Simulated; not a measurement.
**TaZn2B3: a trial structure relaxed**

Aim: relax a trial structure of TaZn2B3 and see where it ends.

Method: DFT PBE, scalar-relativistic, plane waves, PAW.

## (1) The system as given

It takes space group P4/mmm (No. 123, tetragonal). The conventional cell has a = 3.543 Å, b = 3.543 Å, c = 6.748 Å, α = 90.00°, β = 90.00°, γ = 90.00°. Ta (site symmetry 4/mmm) has 2 B at 1.51 Å as nearest neighbours. Zn (site symmetry 4/mmm) has 6 B at 1.87 to 2.51 Å as nearest neighbours. Around Zn (site symmetry 4/mmm) lie 4 Ta at 2.51 Å. Around B (site symmetry 4mm) lie 1 Ta at 1.51 Å and 1 Zn at 1.87 Å. B (site symmetry 4/mmm) has 4 Zn at 2.51 Å as nearest neighbours.

Structure file:

```
Ta Zn B
1.0
     3.54348    0.00000    0.00000
     0.00000    3.54348    0.00000
     0.00000    0.00000    6.74849
Ta Zn B
1 2 3
Direct
  0.50000 0.50000 0.50000
  0.50000 0.50000 0.00000
  0.00000 0.00000 0.50000
  0.50000 0.50000 0.27665
  0.50000 0.50000 0.72335
  0.00000 0.00000 0.00000
```

The cell is invented: random cell by space group and Wyckoff sites (P4/mmm, No. 123). Lengths come from tabulated atomic sizes and are only a guess.

## (2) A first look at the guess

input.yaml reads:

```yaml
crystal:
  lattice:
    - [3.54348023, 0.0, 0.0]
    - [0.0, 3.54348023, 0.0]
    - [0.0, 0.0, 6.74849294]
  atoms:
    - { symbol: Ta, position: [0.5, 0.5, 0.5] }
    - { symbol: Zn, position: [0.5, 0.5, 0.0] }
    - { symbol: Zn, position: [0.0, 0.0, 0.5] }
    - { symbol: B, position: [0.5, 0.5, 0.2766542] }
    - { symbol: B, position: [0.5, 0.5, 0.7233458] }
    - { symbol: B, position: [0.0, 0.0, 0.0] }
basis:
  ecutwfc: 420
kpoints:
  mp_grid: { grid: [6, 6, 4] }
hamiltonian:
  xc: pbe
scf:
  occupations: { method: gaussian, width: 0.1 }
  lower_state_search: "off"
output:
  forces: true
  stress: true
  eigenvalues: true
```

On the command line:

```sh
$ dft run input.yaml --threads 1 --pin off --max-ram 2560MiB --backend cpu --events-out ev --progress --plain --runs-dir out
```

Output, cut to the lines that bear on the results:

```text
[...]
SCF converged after 9 iterations
Free energy (F): -17017.928989 eV
[...]
E sigma→0 (E₀):  -17017.922532 eV
Entropy (-TS):   -0.012915 eV (-2.152 meV/atom)
Fermi energy:    9.126417 eV
[...]
--- Forces (eV/Å), atoms counted from 1 ---
  atom   1  Ta     0.00000000    -0.00000000     0.00000000
  atom   2  Zn    -0.00000000    -0.00000000     0.00000000
  atom   3  Zn    -0.00000000     0.00000000     0.00000000
  atom   4  B      0.00000000     0.00000000   -19.63516751
  atom   5  B      0.00000000     0.00000000    19.63516751
  atom   6  B     -0.00000000     0.00000000     0.00000000
[...]
--- Stress (GPa, compression-positive) ---
        5.234632       0.000000       0.000000
        0.000000       5.234632       0.000000
        0.000000       0.000000     141.066600
  P = ⅓ Tr σ = 50.5120 GPa (505.120 kbar)
--- Band table (eV; the first three rows and the last of 30) ---
  k-point 0: bands = ["-57.2894", "-26.1601", "-23.7619", "-23.7619", "-0.7950", "0.7895", "1.5763", "1.5800", "1.5800", "1.5939", "1.6080", "1.7279", "1.8406", "2.1388", "2.1388", "2.8686", "3.2492", "4.4032", "6.7347", "6.7347", "8.8910", "8.8910", "9.1402", "9.2766", "11.1940", [...]
[...]
```

It took 6.7 s on 1 thread of Arm Neoverse V1, shared host; peak memory 0.37 GiB.

The probe gives pressure 50.5 GPa, largest force 19.64 eV/Å, gap on this mesh none (metal). A guess like this is first relaxed loosely on the coarse mesh.

## (3) Rough relaxation on the coarse mesh

Changes to input.yaml since step 2:

```diff
@@ -25 +25,6 @@
   eigenvalues: true
+relax:
+  adjacent_minimum: "off"
+  f_tol: 0.04
+  max_steps: 70
+  cell: { stress_tol: 0.4 }
```

On the command line:

```sh
$ dft run input.yaml --threads 1 --pin off --max-ram 2560MiB --backend cpu --events-out ev --progress --plain --runs-dir out
```

Output:

```text
Warning: RAYON_NUM_THREADS=1 ignored (pool sized by the plan → 1); use --threads N
Engine: dft, aarch64-unknown-linux-gnu
Pseudopotentials: kind: paw
Pseudopotential: Ta, paw, valence charge 13, recommended cutoff 420 eV (normal), Ta.paw
Pseudopotential: Zn, paw, valence charge 12, recommended cutoff 420 eV (normal), Zn.paw
Pseudopotential: B, paw, valence charge 3, recommended cutoff 420 eV (normal), B.paw
Functional definition: PBE
  parameter kappa = 0.804
  parameter beta = 0.06672455060314922
  exchange = pbe_x(kappa = kappa, mu = beta*pi^2/3)
  correlation = pbe_c(beta = beta)
Crystal: 6 atoms, lattice volume = 84.736 Å³
Basis set: ecut = 420 eV, 1643 PW (Γ), exchange–correlation on 48×48×96 points (8 copies of the dense FFT grid, shifted against one another)
Bands: 29, of which v1, the nominal top of the filled ones, is band 23 counted from 1 (22 counted from 0)
Symmetry: 16 space group operations
Space group: P4/mmm (ITA 123), of the structure as read, at distance tolerance 4.4e-5 Å
k-points: 30 of 144
Non-local potential: Ta, projectors of the file, l = 0: 3, l = 1: 2, l = 2: 2, l = 3: 1
Non-local potential: Zn, projectors of the file, l = 0: 2, l = 1: 2, l = 2: 3, l = 3: 1
Non-local potential: B, projectors of the file, l = 0: 2, l = 1: 2, l = 2: 1
PAW form: soft (Blöchl's): semilocal exchange-correlation on the pseudo side does not see the compensation charge
PAW one-centre angular grid: Ta, 590 points (default); XC on 64 Gauss nodes
PAW one-centre angular grid: Zn, 590 points (default); XC on 64 Gauss nodes
PAW one-centre angular grid: B, 110 points (default); XC on 64 Gauss nodes
Initial density: superposition of atomic densities (neutral atoms: chi_scale 0, normalization atom), corrected by the library's trained network
Initial wavefunctions: pseudopotential atomic-orbital guess
Functional: x = pbe(κ = 0.804, μ = 0.2195149727645171), c = pbe(β = 0.06672455060314922)
SCF iter   1: F=—  HF=-17018.408759 eV  |F-HF|=—  |Δ(HF+E_count)|=         —  Δρ=3.23e-2  dr2=4.62e0  ethr=1.77e-3  ⟨swp⟩=5.9  Hψ=4057  notcnv=0
preconditioner: auto → Kerker (q_TF=auto, 2.464 Å⁻¹)  [metal: Δε(μ)=0.116 eV  Ē_g=7.971 eV  σ=0.100 eV  W_gap=0.49  n_scr=16 (ndim 8)  ℏωp=24.9 eV  f_vac=0.000  D(μ)=2.38/eV (n_scr^D=16)]
SCF iter   2: F=—  HF=-17017.980590 eV  |F-HF|=—  |Δ(HF+E_count)|=   4.28e-1  Δρ=1.12e-2  dr2=3.69e-1  ethr=1.77e-3  ⟨swp⟩=2.1  Hψ=1361  notcnv=0  defer=29
preconditioner: auto → none  [insulator: Δε(μ)=0.105 eV  Ē_g=7.967 eV  σ=0.100 eV  W_gap=0.54  n_scr=16 (ndim 8)  ℏωp=24.9 eV  f_vac=0.000  D(μ)=2.50/eV (n_scr^D=16)  ε∞_Penn≈10.7]
SCF iter   3: F=—  HF=-17017.946840 eV  |F-HF|=—  |Δ(HF+E_count)|=   3.37e-2  Δρ=7.45e-3  dr2=1.85e-1  ethr=8.03e-4  ⟨swp⟩=2.3  Hψ=1526  notcnv=0  defer=29
SCF iter   4: F=—  HF=-17017.930686 eV  |F-HF|=—  |Δ(HF+E_count)|=   1.62e-2  Δρ=2.94e-3  dr2=2.48e-2  ethr=4.03e-4  ⟨swp⟩=1.3  Hψ=1120  notcnv=0  defer=27
SCF iter   5: F=—  HF=-17017.929081 eV  |F-HF|=—  |Δ(HF+E_count)|=   1.61e-3  Δρ=7.79e-4  dr2=5.98e-4  ethr=5.39e-5  ⟨swp⟩=1.1  Hψ=848  notcnv=0  defer=27
SCF iter   6: F=—  HF=-17017.929019 eV  |F-HF|=—  |Δ(HF+E_count)|=   6.22e-5  Δρ=1.88e-4  dr2=2.51e-5  ethr=1.30e-6  ⟨swp⟩=2.0  Hψ=1390  notcnv=0  defer=27
SCF iter   7: F=—  HF=-17017.928988 eV  |F-HF|=—  |Δ(HF+E_count)|=   3.07e-5  Δρ=5.42e-5  dr2=1.56e-6  ethr=5.45e-8  ⟨swp⟩=2.0  Hψ=1238  notcnv=0  defer=27
SCF iter   8: F=—  HF=-17017.928989 eV  |F-HF|=—  |Δ(HF+E_count)|=   1.25e-6  Δρ=2.17e-5  dr2=4.59e-7  ethr=3.40e-9  ⟨swp⟩=2.0  Hψ=1411  notcnv=0  defer=27
SCF iter   9: F=-17017.928989 eV  HF=-17017.928989 eV  |F-HF|=1.07e-9  |Δ(HF+E_count)|=   7.40e-8  Δρ=3.58e-6  dr2=6.45e-9  ethr=2.17e-10  ⟨swp⟩=7.1  Hψ=3990  notcnv=0
SCF 1 converged in 9 iterations: F = -17017.928989 eV  dr2 = 6.45e-9
relax step   1: F+E_penalty+E_count = -17017.92898939 eV  Δ(F+E_penalty+E_count) = +0.000e0 eV  max|allowed force component| = 1.964e1 eV/Å  Δτ_max = 0.0000 Å  P = +50.512 GPa  Ω = 84.736 Å³  (9 SCF iters, dr2 threshold 1.00e-7 eV, accepted)
Crystal: 6 atoms, lattice volume = 89.915 Å³
Basis set: ecut = 420 eV, 1763 PW (Γ), exchange–correlation on 48×48×96 points (8 copies of the dense FFT grid, shifted against one another)
Initial density: handed on by an earlier stage of this run
Initial wavefunctions: those handed on with the density
SCF iter   1: F=—  HF=-17023.443889 eV  |F-HF|=—  |Δ(HF+E_count)|=         —  Δρ=3.42e-2  dr2=3.53e0  ethr=3.10e-3  ⟨swp⟩=6.7  Hψ=4196  notcnv=0
preconditioner: auto → Kerker (q_TF=auto, 2.440 Å⁻¹)  [metal: Δε(μ)=0.025 eV  Ē_g=7.865 eV  σ=0.100 eV  W_gap=0.14  n_scr=16 (ndim 8)  ℏωp=24.1 eV  f_vac=0.000  D(μ)=2.80/eV (n_scr^D=16)]
SCF iter   2: F=—  HF=-17023.001492 eV  |F-HF|=—  |Δ(HF+E_count)|=   4.42e-1  Δρ=1.59e-2  dr2=2.80e-1  ethr=3.10e-3  ⟨swp⟩=2.7  Hψ=1302  notcnv=0  defer=27
SCF iter   3: F=—  HF=-17022.919406 eV  |F-HF|=—  |Δ(HF+E_count)|=   8.21e-2  Δρ=7.65e-3  dr2=7.51e-2  ethr=6.09e-4  ⟨swp⟩=2.1  Hψ=1618  notcnv=0  defer=27
SCF iter   4: F=—  HF=-17022.902918 eV  |F-HF|=—  |Δ(HF+E_count)|=   1.65e-2  Δρ=4.29e-3  dr2=1.06e-2  ethr=1.63e-4  ⟨swp⟩=2.1  Hψ=1776  notcnv=0  defer=26
SCF iter   5: F=—  HF=-17022.899022 eV  |F-HF|=—  |Δ(HF+E_count)|=   3.90e-3  Δρ=9.52e-4  dr2=1.32e-3  ethr=2.31e-5  ⟨swp⟩=2.0  Hψ=1338  notcnv=0  defer=26
SCF iter   6: F=—  HF=-17022.899211 eV  |F-HF|=—  |Δ(HF+E_count)|=   1.89e-4  Δρ=4.43e-4  dr2=1.69e-4  ethr=2.86e-6  ⟨swp⟩=2.0  Hψ=1446  notcnv=0  defer=26
SCF iter   7: F=—  HF=-17022.899322 eV  |F-HF|=—  |Δ(HF+E_count)|=   1.10e-4  Δρ=3.28e-4  dr2=9.58e-5  ethr=3.67e-7  ⟨swp⟩=2.2  Hψ=1347  notcnv=0  defer=26
SCF iter   8: F=—  HF=-17022.899306 eV  |F-HF|=—  |Δ(HF+E_count)|=   1.59e-5  Δρ=1.07e-4  dr2=1.65e-5  ethr=2.08e-7  ⟨swp⟩=2.1  Hψ=1213  notcnv=0  defer=26
SCF iter   9: F=—  HF=-17022.899308 eV  |F-HF|=—  |Δ(HF+E_count)|=   1.89e-6  Δρ=2.79e-5  dr2=7.61e-7  ethr=3.58e-8  ⟨swp⟩=2.1  Hψ=1225  notcnv=0  defer=26
SCF iter  10: F=-17022.899308 eV  HF=-17022.899308 eV  |F-HF|=1.63e-8  |Δ(HF+E_count)|=   1.67e-7  Δρ=8.95e-6  dr2=1.06e-7  ethr=1.30e-9  ⟨swp⟩=9.5  Hψ=4191  notcnv=0
SCF 2 converged in 10 iterations: F = -17022.899308 eV  dr2 = 1.06e-7
relax step   2: F+E_penalty+E_count = -17022.89930771 eV  Δ(F+E_penalty+E_count) = -4.970e0 eV  max|allowed force component| = 7.672e0 eV/Å  Δτ_max = 0.0847 Å  P = +26.311 GPa  Ω = 89.915 Å³  energy of the carried Pulay correction = -4.110e-3 eV  (10 SCF iters, dr2 threshold 6.00e-7 eV, accepted)
Crystal: 6 atoms, lattice volume = 95.459 Å³
Basis set: ecut = 420 eV, 1829 PW (Γ), exchange–correlation on 48×48×96 points (8 copies of the dense FFT grid, shifted against one another)
SCF iter   1: F=—  HF=-17025.196305 eV  |F-HF|=—  |Δ(HF+E_count)|=         —  Δρ=2.30e-2  dr2=2.13e0  ethr=3.10e-3  ⟨swp⟩=6.9  Hψ=4181  notcnv=0
preconditioner: auto → Kerker (q_TF=auto, 2.416 Å⁻¹)  [metal: Δε(μ)=0.085 eV  Ē_g=7.489 eV  σ=0.100 eV  W_gap=0.41  n_scr=16 (ndim 8)  ℏωp=23.4 eV  f_vac=0.000  D(μ)=2.74/eV (n_scr^D=16)]
SCF iter   2: F=—  HF=-17025.026074 eV  |F-HF|=—  |Δ(HF+E_count)|=   1.70e-1  Δρ=1.29e-2  dr2=6.54e-1  ethr=3.10e-3  ⟨swp⟩=1.6  Hψ=1137  notcnv=0  defer=13
SCF iter   3: F=—  HF=-17024.952600 eV  |F-HF|=—  |Δ(HF+E_count)|=   7.35e-2  Δρ=6.12e-3  dr2=2.93e-2  ethr=1.42e-3  ⟨swp⟩=2.3  Hψ=1516  notcnv=0  defer=27
SCF iter   4: F=—  HF=-17024.938313 eV  |F-HF|=—  |Δ(HF+E_count)|=   1.43e-2  Δρ=1.56e-3  dr2=2.59e-3  ethr=6.38e-5  ⟨swp⟩=2.1  Hψ=1723  notcnv=0  defer=30
SCF iter   5: F=—  HF=-17024.938636 eV  |F-HF|=—  |Δ(HF+E_count)|=   3.23e-4  Δρ=3.48e-4  dr2=2.13e-4  ethr=5.62e-6  ⟨swp⟩=2.0  Hψ=1456  notcnv=0  defer=30
SCF iter   6: F=—  HF=-17024.938773 eV  |F-HF|=—  |Δ(HF+E_count)|=   1.37e-4  Δρ=1.68e-4  dr2=4.79e-5  ethr=4.64e-7  ⟨swp⟩=2.0  Hψ=1459  notcnv=0  defer=30
SCF iter   7: F=—  HF=-17024.938796 eV  |F-HF|=—  |Δ(HF+E_count)|=   2.29e-5  Δρ=1.45e-4  dr2=1.44e-5  ethr=1.04e-7  ⟨swp⟩=2.0  Hψ=1397  notcnv=0  defer=30
SCF iter   8: F=—  HF=-17024.938792 eV  |F-HF|=—  |Δ(HF+E_count)|=   3.71e-6  Δρ=7.17e-5  dr2=3.74e-6  ethr=3.14e-8  ⟨swp⟩=2.5  Hψ=1430  notcnv=0  defer=30
SCF iter   9: F=-17024.938791 eV  HF=-17024.938791 eV  |F-HF|=1.14e-7  |Δ(HF+E_count)|=   8.20e-7  Δρ=2.11e-5  dr2=4.14e-7  ethr=1.30e-9  ⟨swp⟩=7.9  Hψ=4468  notcnv=0
SCF 3 converged in 9 iterations: F = -17024.938791 eV  dr2 = 4.14e-7
relax step   3: F+E_penalty+E_count = -17024.93879118 eV  Δ(F+E_penalty+E_count) = -2.039e0 eV  max|allowed force component| = 3.422e0 eV/Å  Δτ_max = 0.0497 Å  P = +14.594 GPa  Ω = 95.459 Å³  energy of the carried Pulay correction = -8.249e-3 eV  (9 SCF iters, dr2 threshold 6.00e-7 eV, accepted)
[... from here on, the SCF cycles and remarks between the steps are left out ...]
relax step   4: F+E_penalty+E_count = -17025.91277175 eV  Δ(F+E_penalty+E_count) = -9.740e-1 eV  max|allowed force component| = 1.541e0 eV/Å  Δτ_max = 0.0388 Å  P = +6.792 GPa  Ω = 100.237 Å³  energy of the carried Pulay correction = -1.162e-2 eV  (9 SCF iters, dr2 threshold 6.00e-7 eV, accepted)
relax step   5: F+E_penalty+E_count = -17026.47824733 eV  Δ(F+E_penalty+E_count) = -5.655e-1 eV  max|allowed force component| = 9.281e-1 eV/Å  Δτ_max = 0.0345 Å  P = +3.222 GPa  Ω = 102.729 Å³  energy of the carried Pulay correction = -1.331e-2 eV  (9 SCF iters, dr2 threshold 6.00e-7 eV, accepted)
relax step   6: F+E_penalty+E_count = -17026.72448620 eV  Δ(F+E_penalty+E_count) = -2.462e-1 eV  max|allowed force component| = 1.601e-1 eV/Å  Δτ_max = 0.0456 Å  P = +0.440 GPa  Ω = 103.184 Å³  energy of the carried Pulay correction = -1.361e-2 eV  (10 SCF iters, dr2 threshold 6.00e-7 eV, accepted)
relax step   7: F+E_penalty+E_count = -17026.72595455 eV  Δ(F+E_penalty+E_count) = -1.468e-3 eV  max|allowed force component| = 4.706e-2 eV/Å  Δτ_max = 0.0052 Å  P = -0.067 GPa  Ω = 103.866 Å³  energy of the carried Pulay correction = -1.406e-2 eV  (7 SCF iters, dr2 threshold 6.00e-7 eV, accepted)
relax step   8: F+E_penalty+E_count = -17026.72631469 eV  Δ(F+E_penalty+E_count) = -3.601e-4 eV  max|allowed force component| = 3.066e-2 eV/Å  Δτ_max = 0.0035 Å  P = +0.064 GPa  Ω = 103.624 Å³  energy of the carried Pulay correction = -1.390e-2 eV  (6 SCF iters, dr2 threshold 1.38e-7 eV, accepted)
relax step   9: F+E_penalty+E_count = -17026.86367537 eV  Δ(F+E_penalty+E_count) = -1.374e-1 eV  max|allowed force component| = 4.911e-3 eV/Å  Δτ_max = 0.0000 Å  P = +1.490 GPa  Ω = 103.624 Å³  stress off target by 3.66e0 GPa  SCF on the basis re-selected at this cell (its energy is not comparable with the rows above)  (10 SCF iters)
relax step  10: F+E_penalty+E_count = -17026.87726528 eV  Δ(F+E_penalty+E_count) = -1.359e-2 eV  max|allowed force component| = 5.523e-2 eV/Å  Δτ_max = 0.0004 Å  P = +0.152 GPa  Ω = 105.082 Å³  energy of the carried Pulay correction = -8.806e-4 eV  (8 SCF iters, dr2 threshold 6.00e-7 eV, accepted)
relax step  11: F+E_penalty+E_count = -17026.87743699 eV  Δ(F+E_penalty+E_count) = -1.717e-4 eV  max|allowed force component| = 1.223e-3 eV/Å  Δτ_max = 0.0028 Å  P = +0.003 GPa  Ω = 105.315 Å³  energy of the carried Pulay correction = -1.028e-3 eV  (6 SCF iters, dr2 threshold 1.91e-7 eV, accepted)
iter 1 solved again at ethr=2.22e-7 eV; its pass at ethr=3.10e-3 eV (dr2=1.02e-4 eV) is discarded
SCF iter   1: F=—  HF=-17026.877685 eV  |F-HF|=—  |Δ(HF+E_count)|=         —  Δρ=2.22e-4  dr2=1.43e-6  ethr=2.22e-7  ⟨swp⟩=3.0  Hψ=5840  notcnv=0
preconditioner: auto → Kerker (q_TF=auto, 2.376 Å⁻¹)  [metal: Δε(μ)=0.029 eV  Ē_g=6.893 eV  σ=0.100 eV  W_gap=0.16  n_scr=26 (ndim 8)  ℏωp=22.3 eV  f_vac=0.003  D(μ)=4.09/eV (n_scr^D=38)]
SCF iter   2: F=—  HF=-17026.878203 eV  |F-HF|=—  |Δ(HF+E_count)|=   5.17e-4  Δρ=1.14e-4  dr2=6.75e-7  ethr=3.11e-9  ⟨swp⟩=2.0  Hψ=1426  notcnv=0
SCF iter   3: F=—  HF=-17026.878369 eV  |F-HF|=—  |Δ(HF+E_count)|=   1.67e-4  Δρ=3.75e-5  dr2=1.02e-7  ethr=1.47e-9  ⟨swp⟩=2.0  Hψ=1383  notcnv=0
SCF iter   4: F=—  HF=-17026.878389 eV  |F-HF|=—  |Δ(HF+E_count)|=   1.95e-5  Δρ=3.47e-6  dr2=1.20e-8  ethr=2.23e-10  ⟨swp⟩=2.0  Hψ=1390  notcnv=0
SCF iter   5: F=—  HF=-17026.878389 eV  |F-HF|=—  |Δ(HF+E_count)|=   3.57e-8  Δρ=1.21e-6  dr2=6.37e-9  ethr=8.35e-12  ⟨swp⟩=4.8  Hψ=3055  notcnv=0
SCF iter   6: F=-17026.878389 eV  HF=-17026.878389 eV  |F-HF|=1.45e-9  |Δ(HF+E_count)|=  1.71e-10  Δρ=1.04e-6  dr2=2.02e-9  ethr=8.35e-12  ⟨swp⟩=4.1  Hψ=2660  notcnv=0
SCF 12 converged in 6 iterations: F = -17026.878389 eV  dr2 = 2.02e-9
relax step  12: F+E_penalty+E_count = -17026.87838881 eV  Δ(F+E_penalty+E_count) = -9.518e-4 eV  max|allowed force component| = 1.417e-3 eV/Å  Δτ_max = 0.0000 Å  P = -0.000 GPa  Ω = 105.315 Å³  stress off target by 2.32e-2 GPa  SCF on the basis re-selected at this cell (its energy is not comparable with the rows above)  (6 SCF iters)
basis re-selected at this cell: Δ(F+E_penalty+E_count) = -9.518e-4 eV, ΔP = -0.003 GPa vs the last step (what re-selecting the basis moved, of the pressure what is left beyond the Pulay correction that the steps carried, after the strain that the cell walked since its last selection, with what the two solves' SCF thresholds leave and, on support functions, any second-order correction that the steps lacked; it is no measure of the basis error at this ecutwfc). This SCF's stress stands 2.32e-2 GPa from its target on what of the cell is left free (relax.cell.stress_tol is 4.00e-1 GPa) and its largest allowed force component is 1.42e-3 eV/Å (relax.f_tol is 4.00e-2 eV/Å): within both
SCF converged after 6 iterations
Free energy (F): -17026.878389 eV
Harris-Foulkes:  -17026.878389 eV  (|F-HF|=1.45e-9)
Internal energy: -17026.857958 eV  (E = F + TS)
E sigma→0 (E₀):  -17026.868173 eV
Entropy (-TS):   -0.020431 eV (-3.405 meV/atom)
Fermi energy:    6.607346 eV
--- Per-component energies (eV) ---
  E_band       = -231.714097
  E_kinetic    = 737.060596
  E_local      = -5608.416776  (includes V_loc(G=0)·N_el)
  E_nonlocal   = 1273.026143
  E_hartree    = 2332.240003
  E_xc         = -578.977733
  E_vxc        = -408.456005  (∫ρ·V_xc dr)
  E_paw        = -12273.020278  (= ΣΔE_a)
  E_vpaw       = -889.410183  (= ΣTr[D̂ρ^β])
  E_aug_tail   = -0.000605  (compensation charges beyond the density's cutoff)
  E_ewald      = -2908.769307
  E_smearing   = -0.020431  (= −TS)
  E_closure    = -0.000000  (closes the sum)
  Σ components = -17026.878389   (vs F -17026.878389, Δ=0.00e0)
--- Forces (eV/Å), atoms counted from 1 ---
  atom   1  Ta    -0.00000000    -0.00000000     0.00000000
  atom   2  Zn    -0.00000000     0.00000000     0.00000000
  atom   3  Zn     0.00000000     0.00000000     0.00000000
  atom   4  B      0.00000000     0.00000000     0.00141728
  atom   5  B      0.00000000     0.00000000    -0.00141728
  atom   6  B      0.00000000     0.00000000     0.00000000
  max |Σ_I F_I| component: 1.26e-29 eV/Å
--- Stress (GPa, compression-positive) ---
       -0.012142       0.000000       0.000000
        0.000000      -0.012142       0.000000
        0.000000       0.000000       0.023248
  P = ⅓ Tr σ = -0.0003 GPa (-0.003 kbar)
--- Band table (eV; the first three rows and the last of 30) ---
  k-point 0: bands = ["-60.7147", "-27.2688", "-27.2688", "-27.2552", "-2.5132", "-1.1935", "-0.9085", "-0.7675", "-0.7674", "-0.3822", "-0.3529", "-0.3529", "-0.2574", "-0.0904", "-0.0904", "0.1866", "0.3219", "2.7827", "5.4649", "6.6009", "6.6295", "7.0605", "7.0605", "7.4254", "7.4254", "9.1050", "9.7630", "9.8133", "9.8133"]
  k-point 1: bands = ["-60.7147", "-27.2688", "-27.2688", "-27.2552", "-2.4404", "-1.2384", "-1.0472", "-0.7675", "-0.7674", "-0.3822", "-0.3522", "-0.3522", "-0.2625", "-0.2574", "-0.0910", "-0.0910", "1.1379", "2.7393", "4.8074", "6.6296", "6.8727", "6.8727", "6.9466", "7.7558", "7.7558", "9.1485", "9.5286", "9.5286", "9.7630"]
  k-point 2: bands = ["-60.7147", "-27.2688", "-27.2688", "-27.2552", "-2.3470", "-1.3803", "-1.1188", "-0.7675", "-0.7674", "-0.3822", "-0.3694", "-0.3516", "-0.3516", "-0.2574", "-0.0915", "-0.0915", "1.7558", "2.6154", "4.2535", "6.6296", "6.7691", "6.7691", "7.1319", "8.0626", "8.0626", "9.2007", "9.2084", "9.2084", "9.7628"]
  k-point 29: bands = ["-60.7084", "-27.3685", "-27.3685", "-27.2357", "-1.1439", "-0.9430", "-0.6919", "-0.4381", "-0.4381", "-0.2551", "-0.2551", "-0.2107", "-0.1165", "-0.0970", "1.3594", "2.1870", "2.7003", "3.1555", "3.8584", "3.8584", "5.1994", "6.0151", "6.0151", "6.0861", "6.1919", "6.1919", "8.0669", "9.4569", "9.4569"]
--- Relaxed structure (10 steps of the walk, 10 accepted, 2 SCFs on fresh bases) ---
  F+E_penalty+E_count = -17026.87838881 eV   max|allowed force component| = 1.417e-3 eV/Å   (the final SCF, on the basis selected at the relaxed cell)
  cell:  # Å, volume = 105.3152 Å³
    - [3.5147194904116983, 5.049692337497694e-34, 0.0]
    - [8.934071058649765e-34, 3.5147194904116983, 0.0]
    - [0.0, 0.0, 8.525300306956163]
  atoms:
    - { symbol: Ta, position: [0.5, 0.5, 0.5] }
    - { symbol: Zn, position: [0.5, 0.5, 2.9989570609319994e-19] }
    - { symbol: Zn, position: [-3.561858014317686e-34, 1.715184428915847e-35, 0.5] }
    - { symbol: B, position: [0.5, 0.5, 0.24089210290222324] }
    - { symbol: B, position: [0.5, 0.5, 0.7591078970977769] }
    - { symbol: B, position: [-8.780249812497279e-36, -8.365167122317749e-36, 2.9989570609319994e-19] }
```

It took 96 s on 1 thread of Arm Neoverse V1, shared host; peak memory 0.41 GiB.

Relaxation path:

| step | energy from step 1 (eV/cell) | largest force component (eV/Å) | pressure (GPa) | volume (Å³) |
| --- | --- | --- | --- | --- |
| 1 | 0.0000 | 19.6352 | 50.51 | 84.74 |
| 2 | -4.9703 | 7.6717 | 26.31 | 89.92 |
| 3 | -7.0098 | 3.4216 | 14.59 | 95.46 |
| 4 | -7.9838 | 1.5408 | 6.79 | 100.24 |
| 5 | -8.5493 | 0.9281 | 3.22 | 102.73 |
| 6 | -8.7955 | 0.1601 | 0.44 | 103.18 |
| 7 | -8.7970 | 0.0471 | -0.07 | 103.87 |
| 8 | -8.7973 | 0.0307 | 0.06 | 103.62 |
| 9 | -8.9347 | 0.0049 | 1.49 | 103.62 |
| 10 | -8.9483 | 0.0552 | 0.15 | 105.08 |
| 11 | -8.9484 | 0.0012 | 0.00 | 105.32 |
| 12 | -8.9494 | 0.0014 | 0.00 | 105.32 |

Step 1 is the start. Steps 9, 12 each repeat the geometry before them on a plane-wave basis chosen anew, so the energy can jump there without any move.

|  | before | after | change |
| --- | --- | --- | --- |
| a (Å) | 3.543 | 3.515 | -0.8 % |
| b (Å) | 3.543 | 3.515 | -0.8 % |
| c (Å) | 6.748 | 8.525 | +26.3 % |
| volume (Å³/atom) | 14.12 | 17.55 | +24.3 % |
| shortest distance (Å) | 1.507 | 2.054 | +36.3 % |
| space group (0.01 Å) | P4/mmm | P4/mmm | same |

The run keeps the 16 symmetry operations of the start, so it could not have lowered the symmetry.

[end of part 1 of 2]
